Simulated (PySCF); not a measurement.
# ethyldimethoxyborane (C4H11BO2): a tour of settings, part 2 of 3

PySCF 2.14.0. Atoms count from 0. The steps go on from the part before.

### 4 Spin-spin couplings: PBE0/6-31G

The job: settings as JSON, then the geometry in Å.

```
{"job": {"kind": "j", "xc": "PBE0", "basis": "6-31G", "scf": {"damp": 2.0, "max_cycle": 74}}, "charge": 0, "multiplicity": 1}
C     -0.540501     2.376890    -0.086302
C      0.518528     1.276331    -0.117221
B     -0.071212    -0.201158    -0.316706
O      0.709309    -1.322855    -0.364907
C      2.107813    -1.298771    -0.254121
O     -1.404858    -0.342768    -0.453235
C     -2.035942    -1.590894    -0.632730
H     -0.081179     3.354782     0.046955
H     -1.237065     2.204419     0.729098
H     -1.106139     2.380082    -1.013561
H      1.230071     1.492532    -0.919589
H      1.095687     1.314749     0.811284
H      2.556936    -0.695506    -1.048374
H      2.460390    -2.327703    -0.341169
H      2.418998    -0.890529     0.711729
H     -2.891969    -1.439858    -1.292845
H     -1.351620    -2.320279    -1.068038
H     -2.386004    -1.963148     0.333315
```

With the program's defaults for keys left out, this is: PBE0/6-31G indirect spin-spin coupling, non-relativistic, gas phase.

Log:

```text
damping 2.00 in the first 6 cycles
final grid: 137552 points
cycle   1  E = -333.8149070022  dE =  7.963e-01  |g| = 7.649e-01  |ddm| = 3.665e+00
cycle   2  E = -332.6756758903  dE =  1.139e+00  |g| = 2.462e+00  |ddm| = 1.290e+00
cycle   3  E = -315.8646619554  dE =  1.681e+01  |g| = 6.902e+00  |ddm| = 6.835e+00
cycle   4  E = -278.1559741099  dE =  3.771e+01  |g| = 7.676e+00  |ddm| = 1.610e+01
cycle   5  E = -226.7959241304  dE =  5.136e+01  |g| = 6.575e+00  |ddm| = 3.184e+01
cycle   6  E = -214.5673350303  dE =  1.223e+01  |g| = 6.671e+00  |ddm| = 1.297e+02
cycle   7  E = -199.3596038596  dE =  1.521e+01  |g| = 9.201e+00  |ddm| = 1.265e+02
cycle   8  E = -303.7626681890  dE = -1.044e+02  |g| = 7.388e+00  |ddm| = 2.377e+01
cycle   9  E = -301.5305136766  dE =  2.232e+00  |g| = 7.060e+00  |ddm| = 1.931e+01
cycle  10  E = -315.4542695237  dE = -1.392e+01  |g| = 5.466e+00  |ddm| = 1.431e+01
cycle  11  E = -317.4976648265  dE = -2.043e+00  |g| = 4.696e+00  |ddm| = 7.518e+00
cycle  12  E = -319.1388947967  dE = -1.641e+00  |g| = 4.772e+00  |ddm| = 8.386e+00
cycle  13  E = -319.8533299781  dE = -7.144e-01  |g| = 4.846e+00  |ddm| = 2.445e+00
cycle  14  E = -319.7488644702  dE =  1.045e-01  |g| = 4.805e+00  |ddm| = 8.347e-01
cycle  15  E = -231.8695043331  dE =  8.788e+01  |g| = 6.633e+00  |ddm| = 6.145e+01
cycle  16  E = -306.1839971552  dE = -7.431e+01  |g| = 6.489e+00  |ddm| = 6.398e+01
cycle  17  E = -328.9873702536  dE = -2.280e+01  |g| = 3.084e+00  |ddm| = 2.130e+01
cycle  18  E = -333.3013520658  dE = -4.314e+00  |g| = 1.436e+00  |ddm| = 1.415e+01
cycle  19  E = -333.2300862830  dE =  7.127e-02  |g| = 1.470e+00  |ddm| = 1.777e+00
cycle  20  E = -333.7486073522  dE = -5.185e-01  |g| = 7.147e-01  |ddm| = 1.394e+00
cycle  21  E = -333.9051228159  dE = -1.565e-01  |g| = 3.297e-01  |ddm| = 1.030e+00
cycle  22  E = -333.9324170020  dE = -2.729e-02  |g| = 1.542e-01  |ddm| = 4.206e-01
cycle  23  E = -333.9370464453  dE = -4.629e-03  |g| = 5.392e-02  |ddm| = 1.329e-01
cycle  24  E = -333.9379765922  dE = -9.301e-04  |g| = 1.436e-02  |ddm| = 9.652e-02
cycle  25  E = -333.9380319588  dE = -5.537e-05  |g| = 2.053e-03  |ddm| = 1.476e-02
cycle  26  E = -333.9380328076  dE = -8.488e-07  |g| = 1.053e-03  |ddm| = 2.692e-03
cycle  27  E = -333.9380330371  dE = -2.295e-07  |g| = 1.618e-04  |ddm| = 1.102e-03
cycle  28  E = -333.9380330430  dE = -5.926e-09  |g| = 7.405e-05  |ddm| = 2.195e-04
cycle  29  E = -333.9380330443  dE = -1.309e-09  |g| = 1.152e-05  |ddm| = 6.761e-05
cycle  30  E = -333.9380330444  dE = -3.661e-11  |g| = 2.642e-06  |ddm| = 1.655e-05
converged SCF energy = -333.9380330444

Indirect spin-spin couplings (Hz)
  i      j    bonds     total        FC       PSO       DSO        SD
  0 C    1 C    1     43.446    43.120     0.146     0.180         -
  0 C    2 B    2     -3.341    -3.346    -0.024     0.055    -0.026
  0 C    3 O    3     -0.228    -0.254    -0.003     0.029         -
  0 C    4 C    4      0.590     0.618     0.018    -0.046         -
  0 C    5 O    3     -1.709    -1.712     0.029    -0.026         -
  0 C    7 H    1    140.262   138.344     1.202     0.716         -
  0 C    8 H    1    143.106   141.278     1.068     0.760         -
  0 C    9 H    1    143.256   141.432     1.064     0.761         -
  0 C   10 H    2     -5.757    -5.839     0.235    -0.152         -
  0 C   11 H    2     -5.721    -5.803     0.234    -0.153         -
  0 C   13 H    5     -0.180    -0.025     0.111    -0.267         -
  1 C    2 B    1     86.150    86.495    -0.991     0.354     0.291
  1 C    3 O    2      0.036    -0.417     0.462    -0.009         -
  1 C    4 C    3      2.136     2.108     0.001     0.027         -
  1 C    5 O    2    -12.415   -12.640     0.243    -0.018         -
  1 C    6 C    3      2.714     2.779     0.010    -0.075         -
  1 C    7 H    2     -4.830    -4.835     0.189    -0.184         -
  1 C    8 H    2     -5.330    -5.443     0.245    -0.132         -
  1 C    9 H    2     -5.344    -5.458     0.246    -0.132         -
  1 C   10 H    1    136.099   133.702     1.413     0.984         -
  1 C   11 H    1    136.174   133.780     1.412     0.983         -
  1 C   13 H    4     -0.533    -0.342     0.112    -0.302         -
  1 C   15 H    4     -0.698    -0.529     0.091    -0.261         -
  1 C   16 H    4     -0.475    -0.316     0.076    -0.235         -
  1 C   17 H    4     -0.837    -0.687     0.081    -0.231         -
  2 B    3 O    1    -14.286   -18.326     4.334    -0.213    -0.081
  2 B    4 C    2      0.192     0.384    -0.138    -0.052    -0.002
  2 B    5 O    1    -15.175   -19.012     4.243    -0.213    -0.193
  2 B    6 C    2     -2.071    -1.863    -0.132    -0.067    -0.010
  2 B    7 H    3      9.090     9.251     0.193    -0.359     0.005
  2 B    8 H    3      2.207     2.131    -0.096     0.183    -0.011
  2 B    9 H    3      2.250     2.178    -0.099     0.183    -0.011
  2 B   10 H    2     -5.184    -5.439    -0.091     0.220     0.126
  2 B   11 H    2     -5.261    -5.511    -0.092     0.218     0.124
  2 B   12 H    3      1.207     1.383    -0.194     0.018    -0.000
  2 B   13 H    3      7.568     8.040     0.166    -0.668     0.029
  2 B   14 H    3      1.094     1.277    -0.190     0.007    -0.000
  2 B   15 H    3      4.737     5.195     0.154    -0.630     0.017
  2 B   16 H    3      2.953     3.189    -0.308     0.095    -0.023
  2 B   17 H    3      1.373     1.720    -0.017    -0.324    -0.006
  3 O    4 C    1     10.169    11.677    -1.374    -0.134         -
  3 O    6 C    3     -4.032    -4.132     0.119    -0.019         -
  3 O    8 H    4      0.171     0.082    -0.010     0.099         -
  3 O    9 H    4      0.174     0.083    -0.009     0.101         -
  3 O   10 H    3     -0.137    -0.296     0.162    -0.002         -
  3 O   11 H    3     -0.121    -0.279     0.161    -0.003         -
  3 O   12 H    2     -1.495    -0.902    -0.686     0.092         -
  3 O   13 H    2     -8.909    -8.235    -0.740     0.066         -
  3 O   14 H    2     -1.551    -0.954    -0.689     0.091         -
  3 O   15 H    4      0.388     0.208     0.024     0.156         -
  3 O   16 H    4      0.427     0.552     0.138    -0.262         -
  3 O   17 H    4      0.255     0.175     0.063     0.018         -
  4 C    5 O    3     -0.324    -0.465     0.092     0.048         -
  4 C   10 H    4      0.161     0.072    -0.068     0.156         -
  4 C   11 H    4      0.167     0.077    -0.068     0.158         -
  4 C   12 H    1    150.347   149.051     0.441     0.854         -
  4 C   13 H    1    155.115   153.884     0.419     0.811         -
  4 C   14 H    1    150.618   149.326     0.439     0.853         -
  4 C   15 H    5     -0.294    -0.074     0.096    -0.316         -
  4 C   16 H    5     -0.214    -0.086     0.021    -0.149         -
  4 C   17 H    5     -0.203    -0.028     0.063    -0.238         -
  5 O    6 C    1     11.819    13.344    -1.390    -0.135         -
  5 O   10 H    3     -1.453    -1.581     0.009     0.118         -
  5 O   11 H    3     -1.561    -1.692     0.009     0.122         -
  5 O   13 H    4      0.363     0.171     0.017     0.175         -
  5 O   15 H    2     -8.247    -7.563    -0.748     0.064         -
  5 O   16 H    2     -1.011    -0.465    -0.628     0.082         -
  5 O   17 H    2     -3.322    -2.640    -0.756     0.075         -
  6 C    7 H    5     -0.252    -0.061     0.104    -0.295         -
  6 C   12 H    5     -0.202    -0.029     0.068    -0.241         -
  6 C   13 H    5     -0.156    -0.033     0.034    -0.157         -
  6 C   14 H    5     -0.152     0.020     0.069    -0.241         -
  6 C   15 H    1    153.413   152.149     0.442     0.822         -
  6 C   16 H    1    152.924   151.622     0.414     0.888         -
  6 C   17 H    1    152.610   151.333     0.436     0.841         -
  7 H    8 H    2    -18.378   -16.934     1.044    -2.488         -
  7 H    9 H    2    -18.367   -16.923     1.043    -2.488         -
  7 H   10 H    3      4.032     4.312     0.052    -0.332         -
  7 H   11 H    3      3.942     4.227     0.056    -0.341         -
  7 H   12 H    6     -0.213    -0.010     0.193    -0.397         -
  7 H   13 H    6     -0.571     0.003     0.374    -0.947         -
  7 H   14 H    6     -0.220    -0.012     0.195    -0.403         -
  7 H   15 H    6     -0.562     0.001     0.322    -0.885         -
  7 H   16 H    6     -0.632     0.044     0.418    -1.095         -
  7 H   17 H    6     -0.623    -0.026     0.350    -0.947         -
  8 H    9 H    2    -20.372   -19.093     0.972    -2.251         -
  8 H   10 H    3     12.661    14.326     1.011    -2.676         -
  8 H   11 H    3      3.380     3.656     0.073    -0.349         -
  8 H   12 H    6     -0.466     0.001     0.343    -0.809         -
  8 H   13 H    6     -0.582     0.027     0.358    -0.967         -
  8 H   14 H    6     -0.209    -0.004     0.149    -0.355         -
  8 H   15 H    6     -0.294     0.001     0.078    -0.373         -
  8 H   16 H    6     -0.624     0.010     0.331    -0.966         -
  9 H   10 H    3      3.317     3.598     0.078    -0.358         -
  9 H   11 H    3     12.671    14.337     1.011    -2.676         -
  9 H   12 H    6     -0.208    -0.001     0.151    -0.358         -
  9 H   13 H    6     -0.581     0.028     0.357    -0.966         -
  9 H   14 H    6     -0.469     0.001     0.344    -0.814         -
  9 H   16 H    6     -0.470     0.016     0.227    -0.713         -
  9 H   17 H    6     -0.537    -0.021     0.232    -0.748         -
 10 H   11 H    2    -22.564   -21.886     0.948    -1.626         -
 10 H   12 H    5      1.009    -0.166    -0.817     1.993         -
 10 H   13 H    5     -0.558     0.125     0.351    -1.035         -
 10 H   14 H    5      0.574     0.436    -0.142     0.280         -
 10 H   15 H    5     -0.262     0.375     0.314    -0.951         -
 10 H   16 H    5     -0.418     0.101     0.260    -0.780         -
 10 H   17 H    5     -0.385     0.426     0.450    -1.261         -
 11 H   12 H    5      0.583     0.424    -0.156     0.315         -
 11 H   13 H    5     -0.585     0.104     0.355    -1.043         -
 11 H   14 H    5      1.002    -0.156    -0.807     1.964         -
 11 H   15 H    5     -0.778     0.039     0.440    -1.257         -
 11 H   16 H    5     -0.627     0.061     0.380    -1.068         -
 11 H   17 H    5      0.302     0.781     0.215    -0.694         -
 12 H   13 H    2    -17.730   -16.285     0.940    -2.384         -
 12 H   14 H    2    -17.102   -15.820     0.903    -2.185         -
 12 H   15 H    6     -0.661    -0.013     0.295    -0.943         -
 12 H   16 H    6     -0.361     0.075     0.129    -0.565         -
 12 H   17 H    6     -0.710     0.046     0.367    -1.123         -
 13 H   14 H    2    -17.747   -16.298     0.943    -2.393         -
 13 H   15 H    6     -0.592     0.048     0.299    -0.938         -
 13 H   17 H    6     -0.445    -0.016     0.154    -0.582         -
 14 H   15 H    6     -0.716     0.077     0.393    -1.186         -
 14 H   16 H    6     -0.688    -0.043     0.268    -0.912         -
 14 H   17 H    6     -0.403     0.044     0.157    -0.604         -
 15 H   16 H    2    -16.790   -15.362     0.924    -2.353         -
 15 H   17 H    2    -17.918   -16.526     1.032    -2.423         -
 16 H   17 H    2    -17.894   -16.618     0.910    -2.185         -
```

Run time: 19 s. Hardware: 1 thread of Intel Xeon Platinum 8375C at 2.90GHz, shared host; peak memory 0.56 GiB.

Despite a damping factor outside the range 0 to 1, the SCF converged in 30 cycles.

The basis is not made for couplings: without tight functions at the nuclei these values are rough.

Beyond four bonds or across contacts, the largest of 1 Hz or more: H10–H12 1.0 Hz, H11–H14 1.0 Hz.

A choice of the couplings up to four bonds, sorted by the number of bonds, with means over like pairs; isotopes 11B, 13C, 1H, 17O:

```
   pair  bonds  J (Hz)  Fermi contact (Hz)
 C4–H12      1   152.5               151.2
  C0–H7      1   142.2               140.4
 C1–H10      1   136.1               133.7
  C1–B2      1    86.2                86.5
  C0–C1      1    43.4                43.1
  B2–O3      1   -14.7               -18.7
  O3–C4      1    11.0                12.5
H10–H11      2   -22.6               -21.9
  H7–H8      2   -19.0               -17.7
H12–H13      2   -17.5               -16.2
  C1–O3      2    -6.2                -6.5
 C0–H10      2    -5.7                -5.8
 B2–H10      2    -5.2                -5.5
  C1–H7      2    -5.2                -5.2
 O3–H12      2    -4.1                -3.5
  C0–B2      2    -3.3                -3.3
 H7–H10      3     6.7                 7.4
  B2–H7      3     4.5                 4.5
 B2–H12      3     3.2                 3.5
  C1–C4      3     2.4                 2.4
  O3–C6      3    -2.2                -2.3
```

Means hide unlike values in this fixed geometry: C1–O3 from -12.4 to 0.0 Hz; O3–H12 from -8.9 to -1.0 Hz; H7–H10 from 3.3 to 12.7 Hz. They hold only if the pairs exchange fast.

The spin-dipole term was solved for some atoms only; pairs without it lack that part.

The response was solved for the nuclei of B, C, H alone, so couplings that need other nuclei can be missing.

Quadrupole couplings from the field gradients of the same density:

```
atom  isotope  eQq/h (MHz)     η
  O3      17O       -9.572  0.08
  O5      17O       -9.215  0.01
  B2      11B        2.328  0.74
```

Joined with the shifts from before (PBE0/pcSseg-1, scaled to CDCl3), the couplings predict the line list below for 500 MHz. Couplings to quadrupolar nuclei are left out.

¹H NMR δ 3.73 (s, 6H), 1.03 (t, J = 6.7 Hz, 3H), 0.76 (q, J = 6.7 Hz, 2H). The letters are first-order; like nuclei with unlike couplings give more lines.

(Part 2 of 3 ends here.)
